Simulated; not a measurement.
**CH₃F₂In: an energy map over two coordinates**

A grid of calculations on CH₃F₂In, SMILES F[CH2][InH][F], to see where the energy is lowest and how it rises around there.

Method: RKS PBE0-D4/def2-SVP; program: unnamed code.

### Step 1. The system as given

SMILES `F[CH2][InH][F]`, 7 atoms, charge 0, spin multiplicity 1.

Atoms are counted from 1 here; the program's logs count them from 0.

Bond lengths: F1–C2 1.383 Å, C2–In3 2.202 Å, C2–H5 1.113 Å, C2–H6 1.113 Å, In3–F4 1.998 Å, In3–H7 1.733 Å. Angles: F1–C2–In3 112.2°, F1–C2–H5 110.1°, F1–C2–H6 110.1°, In3–C2–H5 108.0°, In3–C2–H6 108.1°, H5–C2–H6 108.2°, C2–In3–F4 108.7°, C2–In3–H7 140.2°, F4–In3–H7 111.1°.

Geometry (Å):

```xyz
7

F     0.6744    1.7799    0.8538
C    -0.2914    0.8257    0.5896
In    0.4815   -0.8201   -0.6525
F    -0.9930   -2.1306   -0.9694
H    -1.1497    1.2883    0.0526
H    -0.6711    0.3917    1.5421
H     1.9493   -1.3349   -1.4161
```

This geometry comes from a loose relaxation at PBE in a small basis, which is not shown.

### Step 2. The minimum at this level

Input file input.yaml:

```yaml
crystal:
  periodic: [false, false, false]
  atoms:
    - { symbol: F, position_ang: [0.674393, 1.779946, 0.853776] }
    - { symbol: C, position_ang: [-0.291418, 0.825672, 0.58961] }
    - { symbol: In, position_ang: [0.481477, -0.820089, -0.652509] }
    - { symbol: F, position_ang: [-0.993043, -2.13064, -0.969425] }
    - { symbol: H, position_ang: [-1.149692, 1.288321, 0.052562] }
    - { symbol: H, position_ang: [-0.671073, 0.391697, 1.542067] }
    - { symbol: H, position_ang: [1.949347, -1.334898, -1.416091] }
basis:
  gaussian: { orbitals: def2-SVP }
hamiltonian:
  xc: pbe0
  dispersion: d4
output:
  forces: true
relax:
  f_tol: 0.003
  max_steps: 120
```

Run with:

```console
> dft run input.yaml --threads 1 --pin off --max-ram 2560MiB --backend cpu --events-out ev --progress --plain --runs-dir out
```

What it wrote, shortened:

```text
Warning: RAYON_NUM_THREADS=1 ignored (pool sized by the plan → 1); use --threads N
[...]
Functional definition: PBE0
[...]
970 factors; integrals over basis functions are off by at most 2.9e-4 eV
[...]
mean field -11681.45469966 eV, -429.2855422380 hartree, gradient 1.5e-5 eV, S^2 0.000000; 0 other end points of the search recorded, 0 dependent functions left out
[...]
reference -11681.45473543 eV, -429.2855435525 hartree; 24, 24 occupied and 59, 59 virtual orbitals, 970 factors
relax step   1: F+E_penalty+E_count = -11681.53972881 eV  Δ(F+E_penalty+E_count) = +0.000e0 eV  max|allowed force component| = 3.734e-1 eV/Å  Δτ_max = 0.0000 Å  (25 SCF iters, accepted)
[...]
relax step   6: F+E_penalty+E_count = -11681.55777961 eV  Δ(F+E_penalty+E_count) = -1.857e-5 eV  max|allowed force component| = 3.598e-3 eV/Å  Δτ_max = 0.0035 Å  (23 SCF iters, accepted)
[...]
relax step   7: F+E_penalty+E_count = -11681.55778147 eV  Δ(F+E_penalty+E_count) = -1.855e-6 eV  max|allowed force component| = 1.826e-3 eV/Å  Δτ_max = 0.0010 Å  (19 SCF iters, accepted)
970 factors; integrals over basis functions are off by at most 2.9e-4 eV
[...]
mean field -11681.47240220 eV, -429.2861927943 hartree, gradient 5.2e-5 eV, S^2 0.000000; 1 other end points of the search recorded, 0 dependent functions left out
[...]
reference -11681.47243802 eV, -429.2861941109 hartree; 24, 24 occupied and 59, 59 virtual orbitals, 970 factors
Total energy: -11681.55781729 eV, -429.2893317412 hartree
Atom 0 at     0.678006     1.749387     0.836965 Å, force     0.000031     0.000044     0.000165 eV/Å
Atom 1 at    -0.290437     0.810835     0.580279 Å, force    -0.000298     0.000252    -0.001635 eV/Å
Atom 2 at     0.471193    -0.820497    -0.644044 Å, force     0.000623    -0.001326     0.001826 eV/Å
Atom 3 at    -0.983332    -2.119039    -0.963405 Å, force    -0.000281    -0.000226    -0.000626 eV/Å
Atom 4 at    -1.138784     1.285143     0.057723 Å, force    -0.000005     0.000636     0.000411 eV/Å
Atom 5 at    -0.670028     0.398559     1.530885 Å, force     0.000197    -0.000108     0.000357 eV/Å
Atom 6 at     1.933374    -1.304379    -1.398414 Å, force    -0.000266     0.000728    -0.000497 eV/Å
Dipole moment:     0.186854     0.257348     0.095216 e Å
```

Wall time 27 s (1 thread of Arm Neoverse V2, shared host); peak memory 0.17 GiB.

Along the way:

```tsv
step	energy from step 1 (eV)	largest force component (eV/Å)
1	0.0000	0.3734
2	-0.0163	0.1178
3	-0.0178	0.0842
4	-0.0180	0.0371
5	-0.0180	0.0092
6	-0.0181	0.0036
7	-0.0181	0.0018
```

Distances of close pairs at the start and the end, largest changes first:

```tsv
bond	before (Å)	after (Å)	change (Å)
C2–In3	2.202	2.177	-0.025
In3–F4	1.998	1.976	-0.022
In3–H7	1.733	1.715	-0.018
F1–C2	1.383	1.373	-0.010
C2–H6	1.113	1.103	-0.010
C2–H5	1.113	1.104	-0.010
```

### Step 3. The grid

- umbrella angle at In3 (between each of its bonds and their common axis; 90 is planar): 15 values from 66.0 to 114.0 °
- change of the bonds In3–C2, In3–F4, In3–H7, all alike: 15 values from −0.215 to 0.333 Å

Nothing else is relaxed (all other coordinates rigid). Energies count from the relaxed molecule at the same level. Points are written as (first, second).

Of the runs on the grid, 3 are shown in the steps below; the others differ only in the two coordinates.

### Step 4. The run at (93.4°, −0.020 Å)

Input file input.yaml:

```yaml
crystal:
  periodic: [false, false, false]
  atoms:
    - { symbol: F, position_ang: [0.72786, 1.652689, 0.953109] }
    - { symbol: C, position_ang: [-0.248746, 0.729697, 0.672083] }
    - { symbol: In, position_ang: [0.471193, -0.820497, -0.644044] }
    - { symbol: F, position_ang: [-0.935823, -2.161029, -0.86425] }
    - { symbol: H, position_ang: [-1.109299, 1.231603, 0.197462] }
    - { symbol: H, position_ang: [-0.604589, 0.267811, 1.608966] }
    - { symbol: H, position_ang: [1.939995, -1.347637, -1.305657] }
basis:
  gaussian: { orbitals: def2-SVP }
hamiltonian:
  xc: pbe0
  dispersion: d4
output:
  forces: true
```

Run with:

```console
> dft run input.yaml --threads 1 --pin off --max-ram 2560MiB --backend cpu --events-out ev --progress --plain --runs-dir out
```

What it wrote, shortened:

```text
Warning: RAYON_NUM_THREADS=1 ignored (pool sized by the plan → 1); use --threads N
[...]
[... 1 set-up line as earlier in the session ...]
[...]
896 factors; integrals over basis functions are off by at most 1.3e-3 eV
[...]
mean field -11681.44247931 eV, -429.2850931484 hartree, gradient 1.4e-5 eV, S^2 0.000000; 0 other end points of the search recorded, 0 dependent functions left out
[...]
reference -11681.44251499 eV, -429.2850944599 hartree; 24, 24 occupied and 59, 59 virtual orbitals, 896 factors
Total energy: -11681.52835314 eV, -429.2882489536 hartree
Atom 0 at     0.727860     1.652689     0.953109 Å, force     0.026577     0.036669     0.023947 eV/Å
Atom 1 at    -0.248746     0.729697     0.672083 Å, force    -0.142307     0.225556    -0.054676 eV/Å
Atom 2 at     0.471193    -0.820497    -0.644044 Å, force     0.293156     0.018825     0.331655 eV/Å
Atom 3 at    -0.935823    -2.161029    -0.864250 Å, force    -0.361873    -0.277127    -0.127239 eV/Å
Atom 4 at    -1.109299     1.231603     0.197462 Å, force    -0.018258     0.038844     0.062448 eV/Å
Atom 5 at    -0.604589     0.267811     1.608966 Å, force     0.004115    -0.031368    -0.007215 eV/Å
Atom 6 at     1.939995    -1.347637    -1.305657 Å, force     0.198590    -0.011399    -0.228922 eV/Å
Dipole moment:     0.150699     0.292358     0.008606 e Å
```

Wall time 3.2 s (1 thread of Arm Neoverse V2, shared host); peak memory 0.15 GiB.

On the map this point reads 0.029 eV.

### Step 5. Point (90.0°, 0.020 Å)

Input file input.yaml:

```yaml
crystal:
  periodic: [false, false, false]
  atoms:
    - { symbol: F, position_ang: [0.670774, 1.76482, 0.847468] }
    - { symbol: C, position_ang: [-0.297625, 0.826184, 0.590922] }
    - { symbol: In, position_ang: [0.471193, -0.820497, -0.644044] }
    - { symbol: F, position_ang: [-0.99823, -2.131853, -0.967186] }
    - { symbol: H, position_ang: [-1.1459, 1.30033, 0.068101] }
    - { symbol: H, position_ang: [-0.677351, 0.414189, 1.541596] }
    - { symbol: H, position_ang: [1.950274, -1.309735, -1.407688] }
basis:
  gaussian: { orbitals: def2-SVP }
hamiltonian:
  xc: pbe0
  dispersion: d4
output:
  forces: true
```

Run with:

```console
> dft run input.yaml --threads 1 --pin off --max-ram 2560MiB --backend cpu --events-out ev --progress --plain --runs-dir out
```

What it wrote, shortened:

```text
Warning: RAYON_NUM_THREADS=1 ignored (pool sized by the plan → 1); use --threads N
[...]
[... 1 set-up line as earlier in the session ...]
[...]
897 factors; integrals over basis functions are off by at most 1.3e-3 eV
[...]
mean field -11681.46385076 eV, -429.2858785348 hartree, gradient 1.5e-5 eV, S^2 0.000000; 0 other end points of the search recorded, 0 dependent functions left out
[...]
reference -11681.46388655 eV, -429.2858798502 hartree; 24, 24 occupied and 59, 59 virtual orbitals, 897 factors
Total energy: -11681.54889570 eV, -429.2890038786 hartree
Atom 0 at     0.670774     1.764820     0.847468 Å, force    -0.025529    -0.043333    -0.017836 eV/Å
Atom 1 at    -0.297625     0.826184     0.590922 Å, force     0.077187    -0.094006    -0.081627 eV/Å
Atom 2 at     0.471193    -0.820497    -0.644044 Å, force    -0.182519    -0.173679    -0.046452 eV/Å
Atom 3 at    -0.998230    -2.131853    -0.967186 Å, force     0.305597     0.271899     0.066722 eV/Å
Atom 4 at    -1.145900     1.300330     0.068101 Å, force     0.011878    -0.011157    -0.018233 eV/Å
Atom 5 at    -0.677351     0.414189     1.541596 Å, force     0.015261    -0.017759    -0.007509 eV/Å
Atom 6 at     1.950274    -1.309735    -1.407688 Å, force    -0.201876     0.068035     0.104937 eV/Å
Dipole moment:     0.195653     0.271035     0.101338 e Å
```

Run time: 3.1 s. Hardware: 1 thread of Arm Neoverse V2, shared host; peak memory 0.15 GiB.

On the map this point reads 0.009 eV.

### Step 6. Grid point (114.0°, 0.137 Å)

Input file input.yaml:

```yaml
crystal:
  periodic: [false, false, false]
  atoms:
    - { symbol: F, position_ang: [1.016261, 1.098473, 1.725693] }
    - { symbol: C, position_ang: [-0.021687, 0.295525, 1.322472] }
    - { symbol: In, position_ang: [0.471193, -0.820497, -0.644044] }
    - { symbol: F, position_ang: [-0.7245, -2.516345, -0.246042] }
    - { symbol: H, position_ang: [-0.927466, 0.907118, 1.170019] }
    - { symbol: H, position_ang: [-0.245678, -0.445622, 2.108755] }
    - { symbol: H, position_ang: [2.111082, -1.672422, -0.765912] }
basis:
  gaussian: { orbitals: def2-SVP }
hamiltonian:
  xc: pbe0
  dispersion: d4
output:
  forces: true
```

Run with:

```console
> dft run input.yaml --threads 1 --pin off --max-ram 2560MiB --backend cpu --events-out ev --progress --plain --runs-dir out
```

What it wrote, shortened:

```text
Warning: RAYON_NUM_THREADS=1 ignored (pool sized by the plan → 1); use --threads N
[...]
[... 1 set-up line as earlier in the session ...]
[...]
896 factors; integrals over basis functions are off by at most 1.3e-3 eV
[...]
mean field -11680.29743411 eV, -429.2430135135 hartree, gradient 3.3e-5 eV, S^2 0.000000; 0 other end points of the search recorded, 0 dependent functions left out
[...]
reference -11680.29746797 eV, -429.2430147581 hartree; 24, 24 occupied and 59, 59 virtual orbitals, 896 factors
Total energy: -11680.38455579 eV, -429.2462151763 hartree
Atom 0 at     1.016261     1.098473     1.725693 Å, force    -0.274960    -0.366686    -0.258386 eV/Å
Atom 1 at    -0.021687     0.295525     1.322472 Å, force    -0.186935     0.971292    -0.599619 eV/Å
Atom 2 at     0.471193    -0.820497    -0.644044 Å, force     0.139568    -2.641816     2.562051 eV/Å
Atom 3 at    -0.724500    -2.516345    -0.246042 Å, force     0.777576     1.629816    -0.733461 eV/Å
Atom 4 at    -0.927466     0.907118     1.170019 Å, force     0.084732     0.053833     0.052552 eV/Å
Atom 5 at    -0.245678    -0.445622     2.108755 Å, force     0.219518    -0.400403    -0.365111 eV/Å
Atom 6 at     2.111082    -1.672422    -0.765912 Å, force    -0.759499     0.753964    -0.658026 eV/Å
Dipole moment:    -0.003614     0.669457    -0.399134 e Å
```

It took 3.3 s on 1 thread of Arm Neoverse V2, shared host; peak memory 0.15 GiB.

On the map this point reads 1.17 eV.

### Step 7. Energy over the grid

225 points were computed. Energies in eV, from the relaxed molecule at the same level:

```
change of the bonds In3–C2, In3–F4, In3–H7, all alike (Å) ↓, umbrella angle at In3 (between each of its bonds and their common axis; 90 is planar) (°) →  66.0  69.4  72.9  76.3  79.7  83.1  86.6  90.0  93.4  96.9  100.3  103.7  107.1  110.6  114.0
                                                                                                                                                   0.333  2.23  2.06  1.91  1.79  1.69  1.62  1.58  1.57  1.58  1.62   1.69   1.79   1.91   2.06   2.23
                                                                                                                                                   0.293  1.98  1.79  1.64  1.51  1.41  1.34  1.30  1.28  1.30  1.34   1.41   1.51   1.64   1.79   1.98
                                                                                                                                                   0.254  1.74  1.55  1.39  1.25  1.15  1.08  1.03  1.02  1.03  1.08   1.15   1.25   1.39   1.55   1.74
                                                                                                                                                   0.215  1.53  1.33  1.16  1.02  0.91  0.83  0.78  0.77  0.78  0.83   0.91   1.02   1.16   1.33   1.53
                                                                                                                                                   0.176  1.33  1.13  0.95  0.81  0.69  0.61  0.56  0.55  0.56  0.61   0.69   0.81   0.95   1.13   1.33
                                                                                                                                                   0.137  1.17  0.96  0.77  0.62  0.50  0.42  0.37  0.35  0.37  0.42   0.50   0.62   0.77   0.96   1.17
                                                                                                                                                   0.098  1.05  0.82  0.63  0.47  0.35  0.26  0.21  0.19  0.21  0.26   0.35   0.47   0.63   0.82   1.05
                                                                                                                                                   0.059  0.97  0.74  0.53  0.37  0.24  0.15  0.09  0.07  0.09  0.15   0.24   0.37   0.53   0.74   0.97
                                                                                                                                                   0.020  0.94  0.70  0.49  0.32  0.18  0.09  0.03  0.01  0.03  0.09   0.18   0.32   0.49   0.70   0.94
                                                                                                                                                  −0.020  0.99  0.73  0.51  0.33  0.19  0.09  0.03  0.01  0.03  0.09   0.19   0.33   0.51   0.73   0.99
                                                                                                                                                  −0.059  1.11  0.84  0.61  0.42  0.28  0.17  0.11  0.09  0.11  0.17   0.28   0.42   0.61   0.84   1.11
                                                                                                                                                  −0.098  1.32  1.04  0.80  0.61  0.46  0.35  0.28  0.26  0.28  0.35   0.46   0.61   0.80   1.04   1.32
                                                                                                                                                  −0.137  1.65  1.36  1.10  0.90  0.74  0.63  0.56  0.53  0.56  0.63   0.74   0.90   1.10   1.36   1.65
                                                                                                                                                  −0.176  2.10  1.80  1.53  1.32  1.16  1.04  0.96  0.94  0.96  1.04   1.16   1.32   1.53   1.80   2.10
                                                                                                                                                  −0.215  2.72  2.40  2.12  1.90  1.72  1.60  1.52  1.50  1.52  1.60   1.72   1.90   2.12   2.40   2.72
```

The dipole moment (D) at each point:

```csv
"change of the bonds In3–C2, In3–F4, In3–H7, all alike (Å) ↓, umbrella angle at In3 (between each of its bonds and their common axis; 90 is planar) (°) →",66.0,69.4,72.9,76.3,79.7,83.1,86.6,90.0,93.4,96.9,100.3,103.7,107.1,110.6,114.0
0.333,4.30,4.07,3.82,3.59,3.39,3.23,3.13,3.09,3.12,3.23,3.39,3.59,3.82,4.06,4.30
0.293,4.18,3.93,3.67,3.43,3.22,3.05,2.94,2.90,2.94,3.05,3.22,3.43,3.67,3.93,4.18
0.254,4.07,3.81,3.54,3.28,3.06,2.88,2.76,2.72,2.76,2.88,3.06,3.28,3.54,3.81,4.06
0.215,3.96,3.69,3.40,3.14,2.90,2.71,2.58,2.54,2.58,2.71,2.90,3.14,3.40,3.69,3.95
0.176,3.85,3.57,3.28,3.00,2.75,2.54,2.40,2.36,2.40,2.54,2.75,3.00,3.27,3.57,3.85
0.137,3.75,3.46,3.15,2.86,2.60,2.38,2.23,2.18,2.23,2.38,2.60,2.86,3.15,3.46,3.74
0.098,3.65,3.35,3.03,2.73,2.45,2.22,2.06,2.01,2.06,2.22,2.45,2.73,3.03,3.35,3.64
0.059,3.55,3.24,2.92,2.60,2.31,2.07,1.90,1.84,1.90,2.07,2.31,2.60,2.92,3.24,3.55
0.020,3.46,3.14,2.81,2.48,2.18,1.92,1.74,1.68,1.74,1.92,2.18,2.48,2.81,3.14,3.46
−0.020,3.37,3.05,2.70,2.36,2.05,1.78,1.58,1.51,1.58,1.77,2.05,2.36,2.70,3.04,3.37
−0.059,3.28,2.95,2.60,2.25,1.92,1.64,1.43,1.35,1.43,1.64,1.92,2.25,2.60,2.95,3.28
−0.098,3.20,2.86,2.50,2.15,1.81,1.51,1.28,1.20,1.28,1.50,1.81,2.15,2.50,2.86,3.20
−0.137,3.11,2.78,2.41,2.05,1.70,1.38,1.14,1.04,1.13,1.38,1.69,2.05,2.41,2.77,3.11
−0.176,3.03,2.69,2.32,1.95,1.59,1.26,0.99,0.89,0.99,1.26,1.59,1.95,2.32,2.69,3.03
−0.215,2.95,2.61,2.23,1.86,1.49,1.14,0.86,0.74,0.86,1.14,1.49,1.86,2.23,2.61,2.95
```

### Step 8. What came out

| quantity | value |
| --- | --- |
| lowest point | (90.0°, 0.020 Å), 0.009 eV |
| highest computed point | (114.0°, −0.215 Å), 2.71 eV above the lowest |
| dipole moment (D) | 0.74 at (90.0°, −0.215 Å) to 4.30 at (66.0°, 0.333 Å); 1.68 at the lowest point |
| time for the whole task | 13 min on 1 thread, shared host |

**Reading.** The lowest computed point is at (90.0°, 0.020 Å), 0.009 eV from the relaxed molecule at the same level. The grid is coarse, so the lowest point of the scanned range may lie between grid points; coordinates that were held can hide deeper minima. The grid shows no well of another kind. The highest computed point, (114.0°, −0.215 Å), lies 2.71 eV above the lowest. Round the minimum the two coordinates are nearly uncoupled.
